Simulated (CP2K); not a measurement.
**SnHSF2 (SMILES [F][Sn]([F])[SH]) at AM1**

Aim: the energy difference between two shapes of SnHSF2 at AM1, from 2 runs. 

The calculation is run with CP2K 2026.2.

3 further runs of the same task are left out: 3 that didn't finish.

## (1) Starting point

The species is SnHSF2 (5 atoms), meant as a doublet with charge 0. SMILES: `[F][Sn]([F])[SH]`. Geometry: a GFN2-xTB relaxation, a rough one for these elements and not checked as a minimum. This is one conformer, not always the lowest.

Bond lengths: F1–Sn2 2.108 Å, Sn2–F3 2.107 Å, Sn2–S4 2.676 Å, S4–H5 1.330 Å. Angles: F1–Sn2–F3 102.1°, F1–Sn2–S4 93.9°, F3–Sn2–S4 90.2°, Sn2–S4–H5 90.0°.

## (2) Energy and forces at AM1

Input file molecule.inp:

```
&GLOBAL
    PROJECT molecule
    RUN_TYPE ENERGY_FORCE
    PRINT_LEVEL MEDIUM
&END GLOBAL

&FORCE_EVAL
    METHOD QS
    &DFT
        CHARGE 0
        MULTIPLICITY 2
        LSD T
        &QS
            METHOD AM1
            EPS_DEFAULT 1.0E-10
            &SE
                &COULOMB
                    CUTOFF [angstrom] 50
                    RC_RANGE [angstrom] 0
                &END COULOMB
                &EXCHANGE
                    CUTOFF [angstrom] 50
                    RC_RANGE [angstrom] 0
                &END EXCHANGE
            &END SE
        &END QS
        &POISSON
            PERIODIC NONE
            POISSON_SOLVER ANALYTIC
        &END POISSON
        &SCF
            SCF_GUESS ATOMIC
            EPS_SCF 1.0E-07
            MAX_SCF 50
            &OT ON
                MINIMIZER DIIS
                PRECONDITIONER FULL_ALL
            &END OT
            &OUTER_SCF
                EPS_SCF 1.0E-07
                MAX_SCF 5
            &END OUTER_SCF
        &END SCF
        &PRINT
            &MOMENTS
                PERIODIC F
                REFERENCE COM
                MAX_MOMENT 1
            &END MOMENTS
            &MO_CUBES
                NLUMO 5
                NHOMO -1
                WRITE_CUBE F
            &END MO_CUBES
            &HIRSHFELD OFF
            &END HIRSHFELD
        &END PRINT
    &END DFT
    &SUBSYS
        &CELL
            ABC [angstrom] 15 13.9 15.4
            PERIODIC NONE
        &END CELL
        &COORD
            F     -0.635070    -1.020620     1.784780
            Sn    -0.030480     0.839050     0.998700
            F      1.895020     0.401880     0.263340
            S     -1.070530     0.363260    -1.420530
            H     -0.158930    -0.583560    -1.626290
        &END COORD
        &TOPOLOGY
            &CENTER_COORDINATES
            &END CENTER_COORDINATES
        &END TOPOLOGY
    &END SUBSYS
    &PRINT
        &FORCES ON
        &END FORCES
    &END PRINT
&END FORCE_EVAL
```

On the command line:

```sh
$ OMP_NUM_THREADS=1 cp2k.psmp -i molecule.inp > molecule.out 2>&1
```

Standard output:

```text
CP2K| version string:                                       CP2K version 2026.2
[...]
 GLOBAL| Method name                                                        CP2K
[...]
 GLOBAL| Run type                                                   ENERGY_FORCE
[...]
                             - Atoms:                                          5
[...]
                             - Spherical basis functions:                     17
[...]
 Number of electrons:                                                         13
[...]
     1 OT DIIS     0.15E+00    0.0     0.18577386       -43.4343499408 -4.34E+01
[...]
    32 OT DIIS     0.15E+00    0.0     0.00000010       -46.3174978409 -1.08E-12
  *** SCF run converged in    32 steps ***
  Core-core repulsion energy [eV]:                           1131.19211635085048
  Core Hamiltonian energy [eV]:                             -2147.41881737089079
  Two-electron integral energy [eV]:                         -488.27302400634642
  Electronic energy [eV]:                                   -2391.55532937406406
  Total energy [eV]:                                        -1260.36321302321358
  Atomic reference energy [eV]:                              1258.30645647982283
  Heat of formation [kcal/mol]:                               -47.42993640529954
[...]
 SE_DIPOLE| Moment [Debye]          2.57453205      -2.55173113       2.66736762
 SE_DIPOLE| Derivative [a.u.]       0.00000000       0.00000000       0.00000000
 *** WARNING in qs_scf_post_se.F:140 :: Printing of MO cube files not ***
 *** implemented for Semi-Empirical method.                           ***
 ENERGY| Total FORCE_EVAL ( QS ) energy [hartree]            -46.317497840873699
 FORCES| Atomic forces [hartree/bohr]
 FORCES|   Atom     x               y               z               |f|
 FORCES|      1  1.58007204E-02  3.72037780E-02 -1.85317136E-02   4.44658102E-02
 FORCES|      2  2.52615008E-02 -3.82709662E-02  1.03888196E-02   4.70184842E-02
 FORCES|      3 -4.01803034E-02  4.32088604E-03  1.48947686E-02   4.30694900E-02
 FORCES|      4 -7.59403290E-04 -2.71200666E-03 -3.70268959E-03   4.65205156E-03
 FORCES|      5 -1.22514540E-04 -5.41691163E-04 -3.04918506E-03   3.09934972E-03
 FORCES| Sum    -5.55111512E-16 -2.22044605E-16  0.00000000E+00
 FORCES| Total atomic force                                       5.97873396E-16
[...]
```

Run time: 2 s. Hardware: 1 thread of Intel Xeon Platinum 8488C (Sapphire Rapids), shared host; peak memory 0.18 GiB.

## (3) The distorted shape, same level

Input file molecule.inp:

```
&GLOBAL
  PROJECT molecule
  RUN_TYPE ENERGY_FORCE
  PRINT_LEVEL MEDIUM
&END GLOBAL
&FORCE_EVAL
  METHOD Quickstep
  &DFT
    MULTIPLICITY 2
    LSD T
    &QS
      METHOD AM1
      EPS_DEFAULT 1.0E-10
      &SE
        &COULOMB
          CUTOFF [angstrom] 50
          RC_RANGE [angstrom] 0
        &END COULOMB
        &EXCHANGE
          CUTOFF [angstrom] 50
          RC_RANGE [angstrom] 0
        &END EXCHANGE
      &END SE
    &END QS
    &POISSON
      PERIODIC NONE
      POISSON_SOLVER ANALYTIC
    &END POISSON
    &SCF
      SCF_GUESS ATOMIC
      EPS_SCF 1.0E-07
      MAX_SCF 50
      &OT
        MINIMIZER DIIS
        PRECONDITIONER FULL_ALL
      &END OT
      &OUTER_SCF
        EPS_SCF 1.0E-07
        MAX_SCF 5
      &END OUTER_SCF
    &END SCF
    &PRINT
      &MOMENTS
        PERIODIC F
        REFERENCE COM
        MAX_MOMENT 1
      &END MOMENTS
      &MO_CUBES
        NLUMO 5
        NHOMO -1
        WRITE_CUBE F
      &END MO_CUBES
      &HIRSHFELD OFF
      &END HIRSHFELD
    &END PRINT
  &END DFT
  &SUBSYS
    &CELL
      ABC 14.9 13.9 15.3
      PERIODIC NONE
    &END CELL
    &COORD
      F     -0.628861    -0.956747     1.747541
      Sn    -0.016555     0.928056     1.052160
      F      1.908043     0.341773     0.195915
      S     -0.960098     0.335763    -1.444995
      H     -0.163826    -0.578182    -1.520482
    &END COORD
    &TOPOLOGY
      &CENTER_COORDINATES
      &END CENTER_COORDINATES
    &END TOPOLOGY
  &END SUBSYS
  &PRINT
    &FORCES ON
    &END FORCES
  &END PRINT
&END FORCE_EVAL
```

On the command line:

```sh
$ OMP_NUM_THREADS=1 cp2k.psmp molecule.inp > molecule.out
```

Standard output:

```text
CP2K| version string:                                       CP2K version 2026.2
[...]
 GLOBAL| Method name                                                        CP2K
[...]
 GLOBAL| Run type                                                   ENERGY_FORCE
[...]
                             - Atoms:                                          5
[...]
                             - Spherical basis functions:                     17
[...]
 Number of electrons:                                                         13
[...]
     1 OT DIIS     0.15E+00    0.0     0.18238467       -43.4241296577 -4.34E+01
[...]
    22 OT DIIS     0.15E+00    0.0     0.00000008       -46.3081967031 -3.39E-12
  *** SCF run converged in    22 steps ***
  Core-core repulsion energy [eV]:                           1139.43079849677861
  Core Hamiltonian energy [eV]:                             -2145.70242464380635
  Two-electron integral energy [eV]:                         -507.67698009131942
  Electronic energy [eV]:                                   -2399.54091468946581
  Total energy [eV]:                                        -1260.11011619268766
  Atomic reference energy [eV]:                              1258.30645647982283
  Heat of formation [kcal/mol]:                               -41.59338437642079
[...]
 SE_DIPOLE| Moment [Debye]          2.85704919      -3.00638432       2.08729555
 SE_DIPOLE| Derivative [a.u.]       0.00000000       0.00000000       0.00000000
 *** WARNING in qs_scf_post_se.F:140 :: Printing of MO cube files not ***
 *** implemented for Semi-Empirical method.                           ***
 ENERGY| Total FORCE_EVAL ( QS ) energy [hartree]            -46.308196703090374
 FORCES| Atomic forces [hartree/bohr]
 FORCES|   Atom     x               y               z               |f|
 FORCES|      1  1.44152383E-02  3.79188209E-02 -1.54395809E-02   4.34052616E-02
 FORCES|      2  3.65794127E-02 -4.94150904E-02 -5.08925615E-03   6.16912079E-02
 FORCES|      3 -5.08502920E-02  1.31088643E-02  2.29172406E-02   5.72956755E-02
 FORCES|      4 -2.61284558E-02  2.92219663E-02  2.44681452E-03   3.92760285E-02
 FORCES|      5  2.59840967E-02 -3.08345610E-02 -4.83521802E-03   4.06118550E-02
 FORCES| Sum     5.55111512E-17 -4.44089210E-16  1.66533454E-16
 FORCES| Total atomic force                                       4.77524979E-16
[...]
```

It took 1.9 s on 1 thread of Intel Xeon Platinum 8488C (Sapphire Rapids), shared host; peak memory 0.18 GiB.

## (4) What came out

Level: AM1.

```
                                                  quantity           value
                                 first shape: total energy    -46.31750 Eh
                                first shape: dipole moment          4.50 D
    first shape: heat of formation at this unrelaxed shape  -47.4 kcal/mol
                     first shape: largest force on an atom      2.418 eV/Å
                             distorted shape: total energy    -46.30820 Eh
                            distorted shape: dipole moment          4.64 D
distorted shape: heat of formation at this unrelaxed shape  -41.6 kcal/mol
                 distorted shape: largest force on an atom      3.172 eV/Å
                    energy change with the atoms displaced        0.253 eV
```

**Reading.** With the atoms displaced the energy rises by 0.25 eV (24.4 kJ/mol). The first shape isn't relaxed at this level, so the change isn't measured from a minimum. The largest force (first shape) is 2.42 eV/Å: the shape isn't a stationary point for this species at this level.
